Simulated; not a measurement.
The system is Na2Sb.

```
Na Sb
1.0
     3.28644    0.00000    0.00000
     0.00000    3.28644    0.00000
     0.00000    0.00000    4.64202
Na Sb
2 1
Cartesian
  1.6432 0.0000 2.3210
  0.0000 1.6432 2.3210
  0.0000 0.0000 0.0000
```

The cell was built by a generator and needn't be a form met in nature.

```yaml
Program: an electronic-structure code
Task: single point
Functional: PBE
Potentials_or_basis: all-electron LAPW, scalar-relativistic
Cutoff: 259 eV (chosen from the basis error)
Basis_error_allowed: 0.001 eV/atom
k_mesh: 8 × 8 × 6
Occupations: fermi-dirac, width 0.05 eV
Spin: no spin polarisation
```

On this cell: pressure 35.4 GPa; largest force under 0.003 eV/Å; band gap on the k mesh none (metal or under the smearing width).

The same run follows on a disturbed copy (atoms moved at random, drawn with an rms of 0.05 Å):

```
Na Sb
1.0
     3.28644    0.00000    0.00000
     0.00000    3.28644    0.00000
     0.00000    0.00000    4.64202
Na Sb
2 1
Direct
  0.50585 0.99589 0.50193
  0.99964 0.51205 0.50317
  0.99962 0.01185 0.99632
```

Q: What changes?

A: The energy (extrapolated to zero smearing) moves by +4.1 meV/atom; pressure 35.5 GPa; largest force 0.445 eV/Å; band gap on the k mesh none (metal or under the smearing width).

Forces in eV/Å, atoms in the order of the input:
```
Na  -0.152  0.163 -0.211
Na   0.086 -0.223 -0.225
Sb   0.066  0.061  0.436
```

Stress tensor (GPa, compression positive):
```
39.21 -0.03  0.04
-0.03 39.16  0.04
 0.04  0.04 28.06
```

Caveats: the pressure on the cell as given is tens of GPa (some runs).

Time and hardware: of two timed runs behind this (PBE single point; inputs of 3 atoms), the shorter needed 9.7 s of wall time and the longer 54 s, on 2 threads of Arm Neoverse V1. Launch command: `dft run input.yaml --threads 2 --pin off --max-ram 6144MiB --backend cpu --events-out ev --progress --plain --runs-dir out`. The hosts were shared, and the program was a development build.
